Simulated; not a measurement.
# An N vacancy in wurtzite GaN, 95 atoms, charge +3, part 2 of 4

unnamed code, PAW. The steps go on from the part before.

**3. Single point with HSE06**

Input file in.yaml:

```yaml
crystal:
  lattice:
    - [9.548238, 0.000000, 0.000000]
    - [0.000000, 11.025355, 0.000000]
    - [0.000000, 0.000000, 10.371236]
  atoms:
    - { symbol: Ga, position: [0.166042, 0.083678, 0.248159] }
    - { symbol: Ga, position: [0.165957, 0.083485, 0.750829] }
    - { symbol: Ga, position: [0.999971, 0.332600, 0.249773] }
    - { symbol: Ga, position: [0.000010, 0.331914, 0.751281] }
    - { symbol: Ga, position: [0.500019, 0.083864, 0.249533] }
    - { symbol: Ga, position: [0.500032, 0.084554, 0.751109] }
    - { symbol: Ga, position: [0.331636, 0.332105, 0.248145] }
    - { symbol: Ga, position: [0.329495, 0.331436, 0.752719] }
    - { symbol: Ga, position: [0.165516, 0.582266, 0.247717] }
    - { symbol: Ga, position: [0.163811, 0.580977, 0.752802] }
    - { symbol: Ga, position: [0.000051, 0.833843, 0.249056] }
    - { symbol: Ga, position: [0.000054, 0.833635, 0.750870] }
    - { symbol: Ga, position: [0.833998, 0.083651, 0.248153] }
    - { symbol: Ga, position: [0.834071, 0.083487, 0.750836] }
    - { symbol: Ga, position: [0.668353, 0.332081, 0.248188] }
    - { symbol: Ga, position: [0.670572, 0.331428, 0.752726] }
    - { symbol: Ga, position: [0.500049, 0.583252, 0.207197] }
    - { symbol: Ga, position: [0.500043, 0.583095, 0.750197] }
    - { symbol: Ga, position: [0.333224, 0.835520, 0.247944] }
    - { symbol: Ga, position: [0.333649, 0.837523, 0.752661] }
    - { symbol: Ga, position: [0.834525, 0.582336, 0.247758] }
    - { symbol: Ga, position: [0.836286, 0.581000, 0.752824] }
    - { symbol: Ga, position: [0.666870, 0.835516, 0.247924] }
    - { symbol: Ga, position: [0.666462, 0.837556, 0.752674] }
    - { symbol: Ga, position: [0.000120, 0.168061, 0.500527] }
    - { symbol: Ga, position: [0.000094, 0.166719, 0.999874] }
    - { symbol: Ga, position: [0.331346, 0.162161, 0.500600] }
    - { symbol: Ga, position: [0.333027, 0.165275, 0.000378] }
    - { symbol: Ga, position: [0.165512, 0.415223, 0.502396] }
    - { symbol: Ga, position: [0.165826, 0.415841, 0.000847] }
    - { symbol: Ga, position: [0.000097, 0.667172, 0.500306] }
    - { symbol: Ga, position: [0.000112, 0.667721, 0.000750] }
    - { symbol: Ga, position: [0.668905, 0.162112, 0.500564] }
    - { symbol: Ga, position: [0.667157, 0.165262, 0.000391] }
    - { symbol: Ga, position: [0.500128, 0.382684, 0.512823] }
    - { symbol: Ga, position: [0.500081, 0.412664, 0.995132] }
    - { symbol: Ga, position: [0.301306, 0.683840, 0.512708] }
    - { symbol: Ga, position: [0.329973, 0.668734, 0.994968] }
    - { symbol: Ga, position: [0.163259, 0.920623, 0.500486] }
    - { symbol: Ga, position: [0.165531, 0.917687, 0.000115] }
    - { symbol: Ga, position: [0.834582, 0.415192, 0.502450] }
    - { symbol: Ga, position: [0.834318, 0.415875, 0.000867] }
    - { symbol: Ga, position: [0.698712, 0.683795, 0.512749] }
    - { symbol: Ga, position: [0.670204, 0.668762, 0.994995] }
    - { symbol: Ga, position: [0.500052, 0.918358, 0.502251] }
    - { symbol: Ga, position: [0.500101, 0.917877, 0.000609] }
    - { symbol: Ga, position: [0.837023, 0.920601, 0.500491] }
    - { symbol: Ga, position: [0.834700, 0.917679, 0.000130] }
    - { symbol: N, position: [0.000059, 0.167000, 0.187920] }
    - { symbol: N, position: [0.000064, 0.166460, 0.687944] }
    - { symbol: N, position: [0.333497, 0.166501, 0.188515] }
    - { symbol: N, position: [0.333211, 0.166698, 0.687857] }
    - { symbol: N, position: [0.166714, 0.416608, 0.189004] }
    - { symbol: N, position: [0.166415, 0.416451, 0.688961] }
    - { symbol: N, position: [0.000072, 0.666739, 0.189078] }
    - { symbol: N, position: [0.000131, 0.666387, 0.687579] }
    - { symbol: N, position: [0.666643, 0.166493, 0.188525] }
    - { symbol: N, position: [0.666929, 0.166676, 0.687841] }
    - { symbol: N, position: [0.500043, 0.414660, 0.188185] }
    - { symbol: N, position: [0.500093, 0.416025, 0.690477] }
    - { symbol: N, position: [0.331564, 0.667835, 0.188093] }
    - { symbol: N, position: [0.333087, 0.667023, 0.690385] }
    - { symbol: N, position: [0.166546, 0.916625, 0.188360] }
    - { symbol: N, position: [0.166694, 0.916450, 0.687657] }
    - { symbol: N, position: [0.833341, 0.416659, 0.189054] }
    - { symbol: N, position: [0.833768, 0.416468, 0.688978] }
    - { symbol: N, position: [0.668623, 0.667889, 0.188078] }
    - { symbol: N, position: [0.667142, 0.667036, 0.690496] }
    - { symbol: N, position: [0.500091, 0.916842, 0.188820] }
    - { symbol: N, position: [0.500074, 0.917368, 0.688813] }
    - { symbol: N, position: [0.833649, 0.916597, 0.188358] }
    - { symbol: N, position: [0.833501, 0.916452, 0.687669] }
    - { symbol: N, position: [0.165397, 0.084114, 0.436720] }
    - { symbol: N, position: [0.166419, 0.083399, 0.938224] }
    - { symbol: N, position: [0.999949, 0.334325, 0.438220] }
    - { symbol: N, position: [0.999970, 0.333421, 0.938636] }
    - { symbol: N, position: [0.499978, 0.083344, 0.438218] }
    - { symbol: N, position: [0.499992, 0.083546, 0.938511] }
    - { symbol: N, position: [0.331909, 0.333416, 0.437325] }
    - { symbol: N, position: [0.332204, 0.332511, 0.939076] }
    - { symbol: N, position: [0.167470, 0.581711, 0.437117] }
    - { symbol: N, position: [0.165610, 0.582805, 0.939142] }
    - { symbol: N, position: [0.000036, 0.832671, 0.438040] }
    - { symbol: N, position: [0.000019, 0.833132, 0.938276] }
    - { symbol: N, position: [0.834652, 0.084077, 0.436708] }
    - { symbol: N, position: [0.833568, 0.083387, 0.938233] }
    - { symbol: N, position: [0.668125, 0.333229, 0.437322] }
    - { symbol: N, position: [0.667766, 0.332506, 0.939077] }
    - { symbol: N, position: [0.499998, 0.583221, 0.939804] }
    - { symbol: N, position: [0.334284, 0.834676, 0.437154] }
    - { symbol: N, position: [0.333141, 0.834603, 0.938965] }
    - { symbol: N, position: [0.832451, 0.581752, 0.437193] }
    - { symbol: N, position: [0.834380, 0.582837, 0.939155] }
    - { symbol: N, position: [0.665696, 0.834678, 0.437185] }
    - { symbol: N, position: [0.666886, 0.834638, 0.938979] }
  symmetry: { detect: false }
kpoints:
  mp_grid: { grid: [1, 1, 1], shift: [0.25, 0.25, 0.25] }
hamiltonian:
  xc: hse06
total_charge: 3
scf:
  occupations: { method: fermi_dirac, width: 0.01 }
output:
  forces: true
  eigenvalues: true
  populations: true
  charged_corrections: { epsilon: 9.5 }
  eigenstates: { kpoints: [[0.25, 0.25, 0.25]], e_range: [-6.0, 6.0], localisation: true }
```

Started as:

```
> dft run in.yaml --threads 11 --pin off --max-ram 154850MiB --runs-dir r --events-out ev --progress --plain --backend cuda --devices 0, --max-vram 75GiB
```

Standard output:

```text
Pseudopotentials: kind: paw
Functional definition: HSE06
  parameter a = 0.25
  parameter omega = 0.11/bohr
  exchange = pbe_x - a*pbe_x_sr(omega) + a*exact_x_sr(omega)
  correlation = pbe_c
Crystal: 95 atoms, lattice volume = 1091.808 Å³
Basis set: ecut = 420 eV, 21341 PW (Γ), exchange–correlation on 128×150×144 points (8 copies of the dense FFT grid, shifted against one another)
Bands: 523, of which v1, the nominal top of the filled ones, is band 428 counted from 1 (427 counted from 0)
Symmetry: 1 space group operations
k-points: 1
Non-local potential: Ga, projectors of the file, l = 0: 2, l = 1: 2, l = 2: 3, l = 3: 1
Non-local potential: N, projectors of the file, l = 0: 2, l = 1: 2, l = 2: 1
PAW form: soft (Blöchl's): semilocal exchange-correlation on the pseudo side does not see the compensation charge
PAW frozen core: Ga, regenerated for the run's functional, and the local potential with it (the file was generated under x = pbe(κ = 0.804, μ = 0.2195149727645171), c = pbe(β = 0.06672455060314922))
PAW frozen core: N, regenerated for the run's functional, and the local potential with it (the file was generated under x = pbe(κ = 0.804, μ = 0.2195149727645171), c = pbe(β = 0.06672455060314922))
PAW one-centre angular grid: Ga, 590 points (default); XC on 64 Gauss nodes
PAW one-centre angular grid: N, 110 points (default); XC on 64 Gauss nodes
Initial density: superposition of atomic densities (neutral atoms scaled as one to the charged cell's electrons: chi_scale 0, normalization atom), corrected by the library's trained network
Initial wavefunctions: pseudopotential atomic-orbital guess
Functional: x = pbe(κ = 0.804, μ = 0.2195149727645171), c = pbe(β = 0.06672455060314922), warm-up for x = pbe(κ = 0.804, μ = 0.2195149727645171) + 0.25 (exact − pbe) at short range (hse, ω = 0.20786987370883472 Å⁻¹), c = pbe(β = 0.06672455060314922); HSE06 as pw.x's `hse` composes it (authors' and Libxc's form: `xc: wpbeh`)
SCF iter   1: F=—  HF=-199705.150483 eV  |F-HF|=—  |Δ(HF+E_count)|=         —  Δρ=1.68e-2  dr2=3.29e0  ethr=1.77e-3  ⟨swp⟩=9.0  Hψ=2405  notcnv=0
preconditioner: auto → none  [insulator: Δε(μ)=2.054 eV  Ē_g=16.853 eV  σ=0.010 eV  W_gap=1.00  n_scr=330 (ndim 8)  ℏωp=32.9 eV  f_vac=0.009  D(μ)=0.00/eV (n_scr^D=0)]
iter 2 solved again at ethr=2.68e-5 eV; its pass at ethr=3.84e-4 eV (dr2=2.29e-1 eV) is discarded
[... 5 lines of SCF cycles left out ...]
SCF iter   7: F=—  HF=-199703.963889 eV  |F-HF|=—  |Δ(HF+E_count)|=   5.03e-4  Δρ=1.71e-4  dr2=7.70e-4  ethr=1.65e-7  ⟨swp⟩=7.0  Hψ=1278  notcnv=0  defer=1
SCF iter   8: F=-199703.963736 eV  HF=-199703.963769 eV  |F-HF|=3.25e-5  |Δ(HF+E_count)|=   1.21e-4  Δρ=4.62e-5  dr2=3.68e-5  ethr=8.99e-8  ⟨swp⟩=4.0  Hψ=1105  notcnv=0
SCF 1 stopped early in 8 iterations: F = -199703.963736 eV  dr2 = 3.68e-5
Initial density: handed on by an earlier stage of this run
Initial wavefunctions: those handed on with the density
Functional: x = pbe(κ = 0.804, μ = 0.2195149727645171) + 0.25 (exact − pbe) at short range (hse, ω = 0.20786987370883472 Å⁻¹), c = pbe(β = 0.06672455060314922); HSE06 as pw.x's `hse` composes it (authors' and Libxc's form: `xc: wpbeh`)
Exchange kernel: α = 0.2500, screened, ω = 0.2079 Å⁻¹, Wigner–Seitz truncation, v(0) = 917.3980 eV·Å³, q-mesh 1×1×1, nearest image of the exchange supercell L = 9.55 Å, pair-density grid 48×54×50, without the augmentation charges, whose exchange is taken in its separable form (sized by the pseudopotential files, 64×75×72 at the most), smooth part of the exchange summed in real space on grids 64×78 [...]
Frozen-core exchange: fock
SCF iter   1: F=—  HF=-199728.101301 eV  |F-HF|=—  |Δ(HF+E_count)|=         —  Δρ=1.77e-2  dr2=1.43e0  ethr=4.30e-8  ⟨swp⟩=15.0  Hψ=3494  notcnv=0
preconditioner: auto → none  [insulator: Δε(μ)=2.390 eV  Ē_g=19.615 eV  σ=0.010 eV  W_gap=1.00  n_scr=330 (ndim 8)  ℏωp=32.9 eV  f_vac=0.020  D(μ)=0.00/eV (n_scr^D=0)]
[... 3 lines left out ...]
SCF iter   5: F=—  HF=-199727.776771 eV  |F-HF|=—  |Δ(HF+E_count)|=   6.41e-3  Δρ=1.42e-3  dr2=1.11e-2  ethr=4.30e-8  ⟨swp⟩=5.0  Hψ=2091  notcnv=0
SCF iter   6: F=—  HF=-199727.774209 eV  |F-HF|=—  |Δ(HF+E_count)|=   2.56e-3  Δρ=3.75e-4  dr2=2.47e-3  ethr=4.30e-8  ⟨swp⟩=4.0  Hψ=2040  notcnv=0
SCF iter   7: F=—  HF=-199727.782856 eV  |F-HF|=—  |Δ(HF+E_count)|=   8.65e-3  Δρ=4.27e-4  dr2=2.41e-3  ethr=4.30e-8  ⟨swp⟩=6.0  Hψ=2019  notcnv=0
SCF iter   8: F=-199727.782217 eV  HF=-199727.782289 eV  |F-HF|=7.26e-5  |Δ(HF+E_count)|=   5.66e-4  Δρ=5.90e-5  dr2=9.62e-5  ethr=4.30e-8  ⟨swp⟩=4.0  Hψ=1413  notcnv=0
SCF 2 stopped early in 8 iterations: F = -199727.782217 eV  dr2 = 9.62e-5
  Residual-converged pass: ⟨swp⟩=4.0  Hψ=1495  notcnv=0  max |occ|·‖R‖ = 5.3e-6 eV (tolerance 6.7e-6 eV)  dr2=9.62e-5  dr2_onsite=6.06e-6  max |Δocc| = 0.0e0
[... from here the SCF cycle lines were not kept, up to the last twenty ...]
hybrid outer 1: dexx = +4.356e-1 eV, tail = 1.14e-3 eV
SCF iter   1: F=—  HF=-199727.770438 eV  |F-HF|=—  |Δ(HF+E_count)|=         —  Δρ=5.76e-5  dr2=3.94e-5  ethr=6.66e-7  ⟨swp⟩=12.0  Hψ=1420  notcnv=0
preconditioner: auto → none  [insulator: Δε(μ)=2.218 eV  Ē_g=19.431 eV  σ=0.010 eV  W_gap=1.00  n_scr=330 (ndim 8)  ℏωp=32.9 eV  f_vac=0.023  D(μ)=0.00/eV (n_scr^D=0)]
SCF iter   2: F=—  HF=-199727.770480 eV  |F-HF|=—  |Δ(HF+E_count)|=   4.21e-5  Δρ=3.69e-5  dr2=1.81e-5  ethr=4.09e-9  ⟨swp⟩=6.0  Hψ=1893  notcnv=0
SCF iter   3: F=—  HF=-199727.770476 eV  |F-HF|=—  |Δ(HF+E_count)|=   4.14e-6  Δρ=8.92e-6  dr2=5.73e-7  ethr=1.96e-9  ⟨swp⟩=3.0  Hψ=1096  notcnv=0
SCF iter   4: F=—  HF=-199727.770478 eV  |F-HF|=—  |Δ(HF+E_count)|=   2.25e-6  Δρ=5.68e-6  dr2=4.65e-7  ethr=4.75e-11  ⟨swp⟩=7.0  Hψ=1951  notcnv=0  defer=4
SCF iter   5: F=—  HF=-199727.770478 eV  |F-HF|=—  |Δ(HF+E_count)|=   4.62e-8  Δρ=3.04e-6  dr2=2.52e-7  ethr=4.75e-11  ⟨swp⟩=5.0  Hψ=1110  notcnv=0
SCF iter   6: F=-199727.770478 eV  HF=-199727.770478 eV  |F-HF|=8.44e-10  |Δ(HF+E_count)|=   6.19e-8  Δρ=8.00e-7  dr2=8.12e-9  ethr=2.88e-11  ⟨swp⟩=3.0  Hψ=1045  notcnv=0
SCF 3 converged in 6 iterations: F = -199727.770478 eV  dr2 = 8.12e-9
  Residual-converged pass: ⟨swp⟩=3.0  Hψ=1136  notcnv=0  max |occ|·‖R‖ = 2.4e-6 eV (tolerance 3.1e-6 eV)  dr2=8.05e-9  dr2_onsite=7.32e-10  max |Δocc| = 0.0e0
hybrid outer 2: dexx = +2.464e-5 eV, tail = 4.04e-7 eV, Δε = 3.08e-3 eV (about 6.93e-5 eV left of the loop's levels), ΔF = 8.37e-3 eV/Å (tail 9.42e-4)
NSCF: frozen V_eff on 1 k-points
hybrid SCF converged: 2 outer / 14 inner (+8 warm-up), last move |dexx| = 2.46e-5 eV, tail = 4.04e-7 eV
Stability not checked: this state was not tested for a lower state beside it, because the functional holds exact exchange (a hybrid, or Hartree-Fock), whose exchange loop this test does not read (fock_operator; see scf.lower_state_search)
Free energy (F): -199727.770472 eV
Harris-Foulkes:  -199727.770472 eV  (|F-HF|=8.44e-10)
Internal energy: -199727.770472 eV  (E = F + TS)
E sigma→0 (E₀):  -199727.770472 eV
Fermi energy:    9.822940 eV
--- Per-component energies (eV) ---
  E_band       = -2246.049638
  E_kinetic    = 11683.722955
  E_local      = -95212.836677  (includes V_loc(G=0)·N_el)
  E_nonlocal   = 22737.298856
  E_hartree    = 44061.809101
  E_xc         = -4902.609195
  E_vxc        = -5055.882738  (∫ρ·V_xc dr)
  E_exx        = -2957.626872  (= α·E_x^exact, valence–valence)
  E_paw        = -99985.844379  (= ΣΔE_a)
  E_vpaw       = -18606.707852  (= ΣTr[D̂ρ^β])
  E_aug_tail   = 0.001927  (compensation charges beyond the density's cutoff)
  E_ewald      = -75156.033093
  E_core_change = 4.346917  (= ΣΔE_core)
  E_smearing   = -0.000000  (= −TS)
  E_closure    = -0.000013  (closes the sum)
  E_deformation_potential = 53.920450  (in the stress; not in F)
  Σ components = -199727.770472   (vs F -199727.770472, Δ=-2.91e-11)
--- Forces (eV/Å), atoms counted from 1 ---
  atom   1  Ga    -0.00659356     0.00212631    -0.01190694
  atom   2  Ga    -0.00729460     0.00429860    -0.00562563
  atom   3  Ga     0.00206581    -0.01449595    -0.01989772
  atom   4  Ga     0.00382894    -0.01771431    -0.00447439
  atom   5  Ga     0.00196491     0.00081176    -0.03072803
  atom   6  Ga     0.00113432    -0.00020627    -0.00013278
  atom   7  Ga    -0.02149245    -0.02661885    -0.03859092
  atom   8  Ga    -0.02168381    -0.02264660     0.01972234
  atom   9  Ga    -0.02075929    -0.01247975    -0.04350224
  atom  10  Ga    -0.01554035    -0.01740753     0.02199338
  atom  11  Ga     0.00222734     0.01079006    -0.03329648
  atom  12  Ga     0.00168777     0.01572480     0.00376012
  atom  13  Ga     0.01081726     0.00279963    -0.01136375
  atom  14  Ga     0.01219760     0.00367635    -0.00536636
  atom  15  Ga     0.02678263    -0.02460951    -0.04068707
  atom  16  Ga     0.02491797    -0.02209502     0.01950637
  atom  17  Ga     0.00382236    -0.00189328    -0.18859844
  atom  18  Ga     0.00235515    -0.00229456     0.04970505
  atom  19  Ga    -0.00493679     0.03395808    -0.04646347
  atom  20  Ga    -0.00314099     0.03022103     0.02113212
  atom  21  Ga     0.02414872    -0.01579928    -0.04288553
  atom  22  Ga     0.01960747    -0.01717716     0.02119140
  atom  23  Ga     0.00766811     0.03539429    -0.04273908
  atom  24  Ga     0.00467241     0.02934990     0.02098580
  atom  25  Ga    -0.00531347    -0.01281201    -0.03721528
  atom  26  Ga    -0.00521321    -0.00163205    -0.01457749
  atom  27  Ga    -0.05271804    -0.03495997    -0.03711434
  atom  28  Ga    -0.00757438    -0.00563778    -0.01588189
  atom  29  Ga    -0.03007497    -0.02658672    -0.02097855
  atom  30  Ga    -0.01315950    -0.01079919    -0.02063914
  atom  31  Ga    -0.00539418    -0.01469650    -0.03979807
  atom  32  Ga    -0.00509560     0.00055383    -0.01756382
  atom  33  Ga     0.03928346    -0.03634117    -0.03514742
  atom  34  Ga    -0.00106922    -0.00480734    -0.01575106
  atom  35  Ga    -0.00546885    -0.18164482     0.03798668
  atom  36  Ga    -0.00458035    -0.04003553    -0.03047646
  atom  37  Ga    -0.15676613     0.08269230     0.03590702
  atom  38  Ga    -0.03500832     0.01929871    -0.03106417
  atom  39  Ga    -0.02038027     0.06242174    -0.03864305
  atom  40  Ga    -0.00561382     0.00673201    -0.01366436
  atom  41  Ga     0.02508962    -0.02359650    -0.02573746
  atom  42  Ga     0.00487600    -0.01129582    -0.01967021
  atom  43  Ga     0.15484046     0.08824424     0.03709345
  atom  44  Ga     0.02768653     0.02063872    -0.03154892
  atom  45  Ga    -0.00172535     0.03000475    -0.02183789
  atom  46  Ga    -0.00399433     0.01168194    -0.01838491
  atom  47  Ga     0.01065041     0.06204745    -0.03686543
  atom  48  Ga    -0.00248387     0.00699212    -0.01463056
  atom  49  N     -0.00186513     0.00711110     0.01354898
  atom  50  N     -0.00164134     0.00874123     0.01847088
  atom  51  N      0.00270653     0.01637267     0.02372685
  atom  52  N      0.01164484     0.02210752     0.00043188
  atom  53  N      0.01540956     0.01861479     0.02190511
  atom  54  N      0.01360987     0.01919635     0.00016134
  atom  55  N     -0.00105549    -0.01243981     0.02929416
  atom  56  N     -0.00293230    -0.00752326    -0.01765536
  atom  57  N     -0.00686481     0.01493204     0.02316933
  atom  58  N     -0.01410629     0.02250072     0.00077399
  atom  59  N     -0.00017283     0.12367987     0.03608139
  atom  60  N     -0.00084091     0.03565890    -0.10884165
  atom  61  N      0.09613714    -0.06196046     0.03665108
  atom  62  N      0.02232647    -0.01649717    -0.11046069
  atom  63  N      0.00664196    -0.01238718     0.02360610
  atom  64  N      0.01100375    -0.02073270    -0.00066087
  atom  65  N     -0.01866596     0.01783558     0.01993606
  atom  66  N     -0.02087768     0.01842787     0.00140668
  atom  67  N     -0.10340993    -0.06528652     0.03512747
  atom  68  N     -0.02743494    -0.01620869    -0.11435689
  atom  69  N     -0.00242235    -0.02095855     0.02501597
  atom  70  N     -0.00068544    -0.02061439    -0.00181147
  atom  71  N     -0.01090274    -0.01114065     0.02352088
  atom  72  N     -0.01405107    -0.02148101    -0.00197733
  atom  73  N      0.02187073    -0.01668581     0.05560334
  atom  74  N      0.00928701    -0.00520857     0.00992229
  atom  75  N      0.00552377     0.02174550     0.04161550
  atom  76  N      0.00442810     0.00712747     0.01080602
  atom  77  N      0.00565750     0.00775738     0.04830915
  atom  78  N      0.00409911    -0.00139756     0.00788696
  atom  79  N      0.11112553     0.05225330     0.08064297
  atom  80  N      0.02624508     0.02054468    -0.00382978
  atom  81  N      0.08930639     0.09074116     0.09134979
  atom  82  N      0.02545197     0.01605233    -0.00459887
  atom  83  N      0.00382470    -0.03492385     0.05535945
  atom  84  N      0.00400574    -0.00718664     0.00763833
  atom  85  N     -0.01154905    -0.01638256     0.05444815
  atom  86  N     -0.00004190    -0.00484789     0.00933577
  atom  87  N     -0.10175908     0.05806985     0.08127128
  atom  88  N     -0.01619543     0.01989148    -0.00391860
  atom  89  N      0.00326270     0.00205114     0.05168435
  atom  90  N     -0.00573909    -0.12209371     0.08429957
  atom  91  N      0.00839475    -0.02825807    -0.00362727
  atom  92  N     -0.08385506     0.08251011     0.08875559
  atom  93  N     -0.01604320     0.01479606    -0.00481148
  atom  94  N      0.01249870    -0.12492445     0.08256585
  atom  95  N     -0.00077208    -0.02955957    -0.00445724
  max |Σ_I F_I| component: 1.15e-3 eV/Å
--- Charged-cell corrections in eV (Makov–Payne, q = +3.000 e, ε = 9.500) ---
  F (periodic)     = -199727.770472  (uncorrected; the corrections below are reported, never added to it)
  E_corr1          = +1.869470  (monopole, q²α_M/2εL)
  F Makov-Payne    = -199725.901002  (F + E_corr1; no measured alignment; for a localised charge, not one spread in a band: unchecked)
--- Band table (eV) ---
  k-point 0: bands = [... 416 lower levels ..., "7.8288", "7.8500", "7.8863", "7.9944", "8.1286", "8.1754", "8.2579", "8.2745", "8.3140", "8.3338", "8.6185", "8.7141", "10.9318", "12.9940", "13.5303", "13.5991", "13.7120", "14.2140", "14.2710", "14.4043", "14.5357", "14.6016", "14.7316", "14.8116", ... 83 higher levels ...]
--- Löwdin populations: 95 sites ---
  site symbol       q [e]
     0     Ga     12.1445
     1     Ga     12.1483
[... 14 atoms left out ...]
    16     Ga     12.1233
[... 17 atoms left out ...]
    34     Ga     12.1257
[... 1 atom left out ...]
    36     Ga     12.1227
[... 5 atoms left out ...]
    42     Ga     12.1252
[... 15 atoms left out ...]
    58      N      5.7657
[... 2 atoms left out ...]
    61      N      5.7616
[... 4 atoms left out ...]
    66      N      5.7664
[... 13 atoms left out ...]
    80      N      5.7591
[... 8 atoms left out ...]
    89      N      5.7594
[... 5 atoms left out ...]
  spilling = 0.002272 (of n_electrons = 856.000000)
```

It took 36 s on 1 × NVIDIA H100 80GB HBM3 with 11 threads of AMD EPYC 7R13, shared host; peak host memory 4.2 GiB.

At the single k point (¼, ¼, ¼) the filled levels end at 8.714 eV and the empty ones begin at 10.932 eV, a spacing of 2.22 eV.

Frontier states and how far they spread:

```csv
level (eV),spin,filling,atoms sharing it,main element,its share,largest atom
-0.54,both,2.00,51.1,N,0.83,–
-0.46,both,2.00,50.0,N,0.83,–
-0.44,both,2.00,55.8,N,0.83,–
-0.40,both,2.00,46.9,N,0.84,–
-0.38,both,2.00,54.4,N,0.84,–
-0.10,both,2.00,49.0,N,0.85,–
0.00,both,2.00,48.1,N,0.85,–
2.22,both,0.00,11.8,Ga,0.63,Ga43 (0.15)
```

The largest force by HSE06 is 0.19 eV/Å, on Ga17: the geometry is not this level's minimum.

(Continued in part 3 of 4.)
